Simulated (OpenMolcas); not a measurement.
# Fe²⁺ with 4 ligands (chloride): CASSCF and CASPT2 levels and susceptibility

Which state of Fe²⁺ lies lowest among these ligands, how large is the field, and what χT follows?

The numbers are computed with OpenMolcas 26.06 (state-averaged CASSCF and CASPT2, spin-orbit coupling by RASSI with atomic mean-field integrals), except any that are marked as measured or tabulated.

### Step 1. Starting point

* Species: Fe²⁺ (iron, Z = 26, 24 electrons)
* Basis: ANO-RCC-VTZP [6s5p3d2f1g], 131 functions with the ligands
* Scalar Hamiltonian: DKH2, point nucleus
* Inactive shells: 1s 2s 2p 3s 3p of the metal, and all ligand shells
* Active space: 6 electrons in 5 orbitals (3d)
* Some configurations of this space: 3d⁶
* Orbitals: optimised for each spin and parity, averaged over all roots

Outer shells as boxes (Hund's rule):

3d6
```
3d [↑↓][↑ ][↑ ][↑ ][↑ ]
```

Fe²⁺ is taken with 4 ligands (chloride) in tetrahedron coordination (Td) at 2.56 Å. A charge of +0.5 e stands 2.8 Å behind each ligand. Ligand basis ANO-RCC-VDZP. The distances are assumed, not relaxed.

```xyz
5

Fe    0.0000    0.0000    0.0000
Cl    1.4780    1.4780    1.4780
Cl    1.4780   -1.4780   -1.4780
Cl   -1.4780    1.4780   -1.4780
Cl   -1.4780   -1.4780    1.4780
```

Each step is its own input file, run in one work folder so that later steps find the files of earlier ones. Labels, J, g values, rates, χT and fits are worked out afterwards by a script from the matrices that RASSI stores.

### Step 2. GATEWAY and SEWARD: basis and integrals

The input, a.inp:

```
&GATEWAY
Coord
5

Fe 0.0 0.0 0.0
Cl 1.478017 1.478017 1.478017
Cl 1.478017 -1.478017 -1.478017
Cl -1.478017 1.478017 -1.478017
Cl -1.478017 -1.478017 1.478017
Basis=Fe.ANO-RCC-VTZP,Cl.ANO-RCC-VDZP
Group=NoSym
NoMove
AngMom=0.0 0.0 0.0
AMFI
RICD
XField
4 Angstrom 0
3.094598 3.094598 3.094598 0.500000
3.094598 -3.094598 -3.094598 0.500000
-3.094598 3.094598 -3.094598 0.500000
-3.094598 -3.094598 3.094598 0.500000
&SEWARD
```

Run with:

```console
> OMP_NUM_THREADS=1 MOLCAS_MEM=2457 MOLCAS_PROJECT=a pymolcas a.inp > a.log
```

The log of the run:

```text
Basis set label: FE.ANO-RCC...6S5P3D2F1G.

      Electronic valence basis set:
      ------------------
      Associated Effective Charge  26.000000 au
      Associated Actual Charge     26.000000 au
      Nuclear Model: Point charge

      Shell  nPrim  nBasis  Cartesian Spherical Contaminant
         s      21       6        X
         p      15       5        X
         d      10       3                 X
         f       6       2                 X
         g       4       1                 X
                  Relativistic Douglas-Kroll-Hess integrals:
                    - DKH order of Hamiltonian: 2
                    - DKH order of Properties : 0
                  Atomic mean-field integrals
```

### Step 3. Reference wave functions, quintets, 5 roots

The input, a.inp:

```
&RASSCF
FileOrb=start.orb
Symmetry=1
Spin=5
nActEl=6 0 0
Inactive=45
Ras2=5
CIRoot=5 5 1
SDav=5
CIMx=300
Iter=150 100
PrWF=0.3
OrbListing=Nothing
MaxOrb=0
LevShft=1.0
>>> COPY $Project.JobIph JOB001
```

start.orb holds start orbitals that the driver prepared beforehand, or those of the step before.

The log of the run, cut to the lines that bear on the results:

```text
[...]
      Number of active orbitals                  5
[...]
      Spin quantum number                      2.0
[...]
      Active orbitals                            5
[...]
      Number of CSFs                             5
      Number of root(s) required                 5
[...]
      Convergence after 16 iterations
[...]
      Natural orbitals and occupation numbers for root  1
      sym 1:   1.000000   1.000000   1.000000   1.000000   2.000000
      Natural orbitals and occupation numbers for root  2
      sym 1:   1.000000   1.000000   2.000000   1.000000   1.000000
      Natural orbitals and occupation numbers for root  3
      sym 1:   1.000000   1.000000   1.000000   2.000000   1.000000
::    RASSCF root number  1 Total energy:  -3115.78916966
::    RASSCF root number  2 Total energy:  -3115.78916966
::    RASSCF root number  3 Total energy:  -3115.78272630
::    RASSCF root number  4 Total energy:  -3115.78272630
::    RASSCF root number  5 Total energy:  -3115.78272630
```

### Step 4. CASSCF: triplets, 45 roots

The input, a.inp:

```
&RASSCF
FileOrb=start.orb
Symmetry=1
Spin=3
nActEl=6 0 0
Inactive=45
Ras2=5
CIRoot=45 45 1
SDav=45
CIMx=300
Iter=150 100
PrWF=0.3
OrbListing=Nothing
MaxOrb=0
LevShft=1.0
>>> COPY $Project.JobIph JOB002
```

The log of the run, cut to the lines that bear on the results:

```text
[...]
      Number of active orbitals                  5
[...]
      Spin quantum number                      1.0
[...]
      Active orbitals                            5
[...]
      Number of CSFs                            45
      Number of root(s) required                45
[...]
      Convergence after 11 iterations
[...]
      Natural orbitals and occupation numbers for root  1
      sym 1:   0.610251   1.006643   1.732200   1.009228   1.641679
      Natural orbitals and occupation numbers for root  2
      sym 1:   1.008587   0.610123   1.633672   1.007891   1.739727
      Natural orbitals and occupation numbers for root  3
      sym 1:   1.007461   1.006880   1.668212   0.610483   1.706964
::    RASSCF root number  1 Total energy:  -3115.69139570
::    RASSCF root number  2 Total energy:  -3115.69139570
::    RASSCF root number  3 Total energy:  -3115.69139570
[...]
::    RASSCF root number 27 Total energy:  -3115.66106055
::    RASSCF root number 28 Total energy:  -3115.65612490
::    RASSCF root number 29 Total energy:  -3115.65612490
::    RASSCF root number 30 Total energy:  -3115.65612490
```

### Step 5. Reference wave functions, singlets, 50 roots

The input, a.inp:

```
&RASSCF
FileOrb=start.orb
Symmetry=1
Spin=1
nActEl=6 0 0
Inactive=45
Ras2=5
CIRoot=50 50 1
SDav=50
CIMx=300
Iter=150 100
PrWF=0.3
OrbListing=Nothing
MaxOrb=0
LevShft=1.0
>>> COPY $Project.JobIph JOB003
```

The log of the run, cut to the lines that bear on the results:

```text
[...]
      Number of active orbitals                  5
[...]
      Spin quantum number                      0.0
[...]
      Active orbitals                            5
[...]
      Number of CSFs                            50
      Number of root(s) required                50
[...]
      Convergence after 10 iterations
[...]
      Natural orbitals and occupation numbers for root  1
      sym 1:   0.651707   1.727861   1.606614   0.946767   1.067051
      Natural orbitals and occupation numbers for root  2
      sym 1:   0.830250   0.709966   1.727861   1.606614   1.125309
      Natural orbitals and occupation numbers for root  3
      sym 1:   0.591630   1.262821   1.649794   1.784192   0.711563
::    RASSCF root number  1 Total energy:  -3115.64256809
::    RASSCF root number  2 Total energy:  -3115.64256809
::    RASSCF root number  3 Total energy:  -3115.64207566
[...]
::    RASSCF root number 27 Total energy:  -3115.58734967
::    RASSCF root number 28 Total energy:  -3115.58734967
::    RASSCF root number 29 Total energy:  -3115.56042108
::    RASSCF root number 30 Total energy:  -3115.56042108
```

### Step 6. RASSI: spin-orbit coupling between the states

The input, a.inp:

```
&RASSI
NrOfJobIphs=3 5 45 50
1 2 3 4 5
1 2 3 4 5 6 7 8 9 10 11 12 13 14 15 16 17 18 19 20 21 22 23 24 25 26 27
28 29 30 31 32 33 34 35 36 37 38 39 40 41 42 43 44 45
1 2 3 4 5 6 7 8 9 10 11 12 13 14 15 16 17 18 19 20 21 22 23 24 25 26 27
28 29 30 31 32 33 34 35 36 37 38 39 40 41 42 43 44 45 46 47 48 49 50
IphNames
JOB001
JOB002
JOB003
EJob
SpinOrbit
DIPRint=1.0
SOCoupling=1000.0
Subsets=2
Property=9
'ANGMOM' 1 'ANGMOM' 2 'ANGMOM' 3 'MLTPL  1' 1 'MLTPL  1' 2 'MLTPL  1' 3
'AMFI' 1 'AMFI' 2 'AMFI' 3
SOProperty=3
'ANGMOM' 1 'ANGMOM' 2 'ANGMOM' 3
```

The log of the run, cut to the lines that bear on the results:

```text
[...]
Eigenvalues of complex Hamiltonian:
   -----------------------------------
  (Shifted by EMIN (a.u.) =      -3115.7891696606)
 SO State       Relative EMIN(au)   Rel lowest level(eV)    D:o, cm**(-1)
     1            -0.0007899311        0.0000000000              0.0000
     2            -0.0006587521        0.0035695619             28.7905
     3            -0.0006587521        0.0035695619             28.7905
     4            -0.0006587521        0.0035695618             28.7905
     5            -0.0005263027        0.0071736960             57.8598
     6            -0.0005263027        0.0071736960             57.8598
     7            -0.0003097443        0.0130665483            105.3888
     8            -0.0003097443        0.0130665486            105.3888
     9            -0.0003097443        0.0130665484            105.3888
    10            -0.0000610129        0.0198348742            159.9790
    11             0.0050963684        0.1601743686           1291.8934
[...]
```

Time for these steps: 83 s (1 thread of Arm Neoverse V1, shared host).

Spin-free states, with their symmetry labels:

```csv
state,degeneracy,E (cm-1),free-ion L (%)
5E,2,0,D (100)
5T2,3,1414,D (100)
3T1,3,21459,H (91)
3E,2,21980,H (100)
3T2,3,22768,H (94)
3T1,3,23001,H (85)
3T1,3,24742,P (59)
3A2,1,25273,F (100)
3T2,3,25751,F (90)
3T1,3,26866,F (73)
3A1,1,27467,G (100)
3T1,3,28102,G (93)
3E,2,28117,G (99)
3T2,3,29200,G (96)
1E,2,32175,I (95)
1T2,3,32283,I (89)
1A2,1,32843,I (100)
1T2,3,33527,I (62)
1A1,1,33590,I (72)
1T1,3,33641,I (77)
1T2,3,34450,G (52)
1E,2,35443,G (95)
3E,2,35847,D (100)
1T1,3,36348,G (77)
```

With spin-orbit coupling:

```
E (cm-1)  Degeneracy  Label  2S+1
     0.0           1     A1     5
    28.8           3     T1     5
    57.9           2      E     5
   105.4           3     T2     5
   160.0           1     A2     5
    1292           3     T2     5
    1504           3     T1     5
    1554           2      E     5
    1788           3     T2     5
    1847           3     T1     5
    1901           1     A1     5
   21435           1     A1     3
   21506           3     T1     3
   21612           3     T2     3
   21665           2      E     3
   22115           3     T1     3
   22129           3     T2     3
   22726           1     A2     3
   22794           3     T2     3
   22849           2      E     3
   22928           3     T2     3
   23001           3     T1     3
   23004           2      E     3
   23338           3     T1     3
```

The table of states holds 24 of 43 computed; the rest, higher up, is left out.

Powder χT (cm³ K/mol): 0.43 at 2 K, 1.07 at 5 K, 2.07 at 10 K, 3.19 at 20 K, 3.89 at 50 K, 4.01 at 100 K, 4.03 at 150 K, 4.04 at 200 K, 4.06 at 250 K, 4.08 at 300 K.

A ligand-field fit to the states below 45000 cm-1 gives 10Dq = -1457 cm-1, B = 1141 cm-1 and C = 4268 cm-1 (C/B = 3.74), with a deviation of 52 cm-1.

The orbitals of the open shell are 98 to 99 % metal; the Mulliken charge of the metal is +1.30 e.

### Step 7. CASPT2: IPEA 0.25, imaginary shift 0.1 (closed shells correlated: 3s 3p of the metal, with ligand shells; the Frozen line counts the rest)

The input, a.inp:

```
>>> COPY JOB001 $Project.JobIph
&CASPT2
Multistate=5 1 2 3 4 5
NoMult
Frozen=25
IPEA=0.25
Imaginary=0.1
MaxIter=60
WThr=0.0 0.3 0.05
PrWF=0.5
NoMix
>>> COPY JOB002 $Project.JobIph
&CASPT2
Multistate=45 1 2 3 4 5 6 7 8 9 10 11 12 13 14 15 16 17 18 19 20 21 22
23 24 25 26 27 28 29 30 31 32 33 34 35 36 37 38 39 40 41 42 43 44 45
NoMult
Frozen=25
IPEA=0.25
Imaginary=0.1
MaxIter=60
WThr=0.0 0.3 0.05
PrWF=0.5
NoMix
>>> COPY JOB003 $Project.JobIph
&CASPT2
Multistate=50 1 2 3 4 5 6 7 8 9 10 11 12 13 14 15 16 17 18 19 20 21 22
23 24 25 26 27 28 29 30 31 32 33 34 35 36 37 38 39 40 41 42 43 44 45 46
47 48 49 50
NoMult
Frozen=25
IPEA=0.25
Imaginary=0.1
MaxIter=60
WThr=0.0 0.3 0.05
PrWF=0.5
NoMix
```

Run with:

```console
> OMP_NUM_THREADS=1 MOLCAS_MEM=2457 MOLCAS_PROJECT=a pymolcas a.inp > a.log
```

The log of the run:

```text
Orbital specifications:
      -----------------------

      Symmetry species                           1
                                                 a
      Frozen orbitals                           25
      Inactive orbitals                         20
      Active orbitals                            5
      Secondary orbitals                        81
      Deleted orbitals                           0
      Number of basis functions                131
Type of calculation                        SS-CASPT2
      Fock operator                              state-specific
      IPEA shift                                 0.25
      Real shift                                 0.00
      Imaginary shift                            0.10
      The input orbitals will be transformed to quasi-canonical
Reference energy:       -3115.7891696606
      E2 (Non-variational):      -1.1166565069
      Shift correction:          -0.0015096845
      E2 (Variational):          -1.1181661915
      Total energy:           -3116.9073358521
      Residual norm:              0.0000001946
      Reference weight:           0.74040
      Contributions to the CASPT2 correlation energy
      Active & Virtual Only:         -0.1374977484
      One Inactive Excited:          -0.2529407249
      Two Inactive Excited:          -0.7262180337
Reference energy:       -3115.7891696606
      E2 (Non-variational):      -1.1166569840
      Shift correction:          -0.0015094872
      E2 (Variational):          -1.1181664712
      Total energy:           -3116.9073361318
      Residual norm:              0.0000001944
      Reference weight:           0.74040
      Contributions to the CASPT2 correlation energy
      Active & Virtual Only:         -0.1374991041
      One Inactive Excited:          -0.2529398057
      Two Inactive Excited:          -0.7262180742
::    CASPT2 Root  1     Total energy:  -3116.90733585
::    CASPT2 Root  2     Total energy:  -3116.90733613
::    CASPT2 Root  3     Total energy:  -3116.90034331
::    CASPT2 Root  4     Total energy:  -3116.90033206
::    CASPT2 Root  5     Total energy:  -3116.90036032
Orbital specifications:
      -----------------------

      Symmetry species                           1
                                                 a
      Frozen orbitals                           25
      Inactive orbitals                         20
      Active orbitals                            5
      Secondary orbitals                        81
      Deleted orbitals                           0
      Number of basis functions                131
Type of calculation                        SS-CASPT2
      Fock operator                              state-specific
      IPEA shift                                 0.25
      Real shift                                 0.00
      Imaginary shift                            0.10
      The input orbitals will be transformed to quasi-canonical
Reference energy:       -3115.6913956997
      E2 (Non-variational):      -1.1303630621
      Shift correction:          -0.0015817505
      E2 (Variational):          -1.1319448126
      Total energy:           -3116.8233405123
      Residual norm:              0.0000008983
      Reference weight:           0.73801
      Contributions to the CASPT2 correlation energy
      Active & Virtual Only:         -0.1401617421
      One Inactive Excited:          -0.2661833975
      Two Inactive Excited:          -0.7240179225
Reference energy:       -3115.6913956996
      E2 (Non-variational):      -1.1303008358
      Shift correction:          -0.0015743006
      E2 (Variational):          -1.1318751364
      Total energy:           -3116.8232708360
      Residual norm:              0.0000008840
      Reference weight:           0.73808
      Contributions to the CASPT2 correlation energy
      Active & Virtual Only:         -0.1401478633
      One Inactive Excited:          -0.2661501170
      Two Inactive Excited:          -0.7240028555
::    CASPT2 Root  1     Total energy:  -3116.82334051
::    CASPT2 Root  2     Total energy:  -3116.82327084
::    CASPT2 Root  3     Total energy:  -3116.82327703
::    CASPT2 Root  4     Total energy:  -3116.82221915
::    CASPT2 Root  5     Total energy:  -3116.82196347
::    CASPT2 Root  6     Total energy:  -3116.81900821
::    CASPT2 Root  7     Total energy:  -3116.81926719
::    CASPT2 Root  8     Total energy:  -3116.81903962
::    CASPT2 Root  9     Total energy:  -3116.81976036
::    CASPT2 Root 10     Total energy:  -3116.81958820
::    CASPT2 Root 11     Total energy:  -3116.81975159
::    CASPT2 Root 12     Total energy:  -3116.81864750
::    CASPT2 Root 13     Total energy:  -3116.81862009
::    CASPT2 Root 14     Total energy:  -3116.81866508
::    CASPT2 Root 15     Total energy:  -3116.81533241
::    CASPT2 Root 16     Total energy:  -3116.81192216
::    CASPT2 Root 17     Total energy:  -3116.81173586
::    CASPT2 Root 18     Total energy:  -3116.81167909
::    CASPT2 Root 19     Total energy:  -3116.80130529
::    CASPT2 Root 20     Total energy:  -3116.80130330
::    CASPT2 Root 21     Total energy:  -3116.80058385
::    CASPT2 Root 22     Total energy:  -3116.80426196
::    CASPT2 Root 23     Total energy:  -3116.79968046
::    CASPT2 Root 24     Total energy:  -3116.79966217
::    CASPT2 Root 25     Total energy:  -3116.79956137
::    CASPT2 Root 26     Total energy:  -3116.79989051
::    CASPT2 Root 27     Total energy:  -3116.79951181
::    CASPT2 Root 28     Total energy:  -3116.79255736
::    CASPT2 Root 29     Total energy:  -3116.79255954
::    CASPT2 Root 30     Total energy:  -3116.79231313
Orbital specifications:
      -----------------------

      Symmetry species                           1
                                                 a
      Frozen orbitals                           25
      Inactive orbitals                         20
      Active orbitals                            5
      Secondary orbitals                        81
      Deleted orbitals                           0
      Number of basis functions                131
Type of calculation                        SS-CASPT2
      Fock operator                              state-specific
      IPEA shift                                 0.25
      Real shift                                 0.00
      Imaginary shift                            0.10
      The input orbitals will be transformed to quasi-canonical
Reference energy:       -3115.6425680903
      E2 (Non-variational):      -1.1382699882
      Shift correction:          -0.0015487339
      E2 (Variational):          -1.1398187221
      Total energy:           -3116.7823868124
      Residual norm:              0.0000004763
      Reference weight:           0.73658
      Contributions to the CASPT2 correlation energy
      Active & Virtual Only:         -0.1419839054
      One Inactive Excited:          -0.2739413479
      Two Inactive Excited:          -0.7223447348
Reference energy:       -3115.6425680902
      E2 (Non-variational):      -1.1380943831
      Shift correction:          -0.0015471569
      E2 (Variational):          -1.1396415400
      Total energy:           -3116.7822096302
      Residual norm:              0.0000004123
      Reference weight:           0.73657
      Contributions to the CASPT2 correlation energy
      Active & Virtual Only:         -0.1419186804
      One Inactive Excited:          -0.2738627429
      Two Inactive Excited:          -0.7223129598
::    CASPT2 Root  1     Total energy:  -3116.78238681
::    CASPT2 Root  2     Total energy:  -3116.78220963
::    CASPT2 Root  3     Total energy:  -3116.78063787
::    CASPT2 Root  4     Total energy:  -3116.78080636
::    CASPT2 Root  5     Total energy:  -3116.78060189
::    CASPT2 Root  6     Total energy:  -3116.78057096
::    CASPT2 Root  7     Total energy:  -3116.77957081
::    CASPT2 Root  8     Total energy:  -3116.77967442
::    CASPT2 Root  9     Total energy:  -3116.77953146
::    CASPT2 Root 10     Total energy:  -3116.77855122
::    CASPT2 Root 11     Total energy:  -3116.77703264
::    CASPT2 Root 12     Total energy:  -3116.77749881
::    CASPT2 Root 13     Total energy:  -3116.77686090
::    CASPT2 Root 14     Total energy:  -3116.77372048
::    CASPT2 Root 15     Total energy:  -3116.77437637
::    CASPT2 Root 16     Total energy:  -3116.77448428
::    CASPT2 Root 17     Total energy:  -3116.76834899
::    CASPT2 Root 18     Total energy:  -3116.76740331
::    CASPT2 Root 19     Total energy:  -3116.75876783
::    CASPT2 Root 20     Total energy:  -3116.75865525
::    CASPT2 Root 21     Total energy:  -3116.75842295
::    CASPT2 Root 22     Total energy:  -3116.75652151
::    CASPT2 Root 23     Total energy:  -3116.75035838
::    CASPT2 Root 24     Total energy:  -3116.75658421
::    CASPT2 Root 25     Total energy:  -3116.75658294
::    CASPT2 Root 26     Total energy:  -3116.74479795
::    CASPT2 Root 27     Total energy:  -3116.74481026
::    CASPT2 Root 28     Total energy:  -3116.74479808
::    CASPT2 Root 29     Total energy:  -3116.72261219
::    CASPT2 Root 30     Total energy:  -3116.72288253
```

This run: 12 min of run time, 1 thread of Arm Neoverse V1, shared host.

SS-CASPT2: lowest energy less the reference's lowest, -1.1182 hartree; reference weights 0.712 to 0.740.

Spin-free states, with their symmetry labels:

```csv
state,degeneracy,E (cm-1),free-ion L (%)
5E,2,0,D (100)
5T2,3,1534,D (100)
3T1,3,18445,H (91)
3E,2,18709,H (100)
3T1,3,19234,H (85)
3T2,3,19364,H (94)
3T1,3,19466,P (59)
3A2,1,20192,F (100)
3T2,3,20972,F (90)
3A1,1,22622,G (100)
3T1,3,23324,F (73)
3E,2,23623,G (99)
3T1,3,23638,G (93)
3T2,3,25209,G (96)
1E,2,27443,I (95)
1T2,3,27797,I (89)
1A2,1,27822,I (100)
1T2,3,28037,I (62)
1A1,1,28265,I (72)
1T1,3,28577,I (77)
3E,2,28984,D (100)
1T2,3,29221,G (52)
3T2,3,29891,D (100)
1E,2,30608,G (95)
```

With spin-orbit coupling:

```tsv
E (cm-1)	Degeneracy	Label	2S+1
0	1	A1	5
28	3	T1	5
57	2	E	5
100	3	T2	5
150	1	A2	5
1400	3	T2	5
1610	3	T1	5
1660	2	E	5
1900	3	T2	5
1950	3	T1	5
2000	1	A1	5
18410	1	A1	3
18470	3	T1	3
18550	3	T2	3
18620	2	E	3
18820	3	T2	3
18840	3	T1	3
19020	2	E	3
19040	3	T2	3
19280	2	E	3
19310	3	T2	3
19310	1	A2	3
19420	3	T1	3
19500	3	T2	3
```

Powder χT (cm³ K/mol): 0.43 at 2 K, 1.07 at 5 K, 2.06 at 10 K, 3.15 at 20 K, 3.82 at 50 K, 3.94 at 100 K, 3.96 at 150 K, 3.97 at 200 K, 3.98 at 250 K, 4.00 at 300 K.

(Continued in part 2 of 2.)
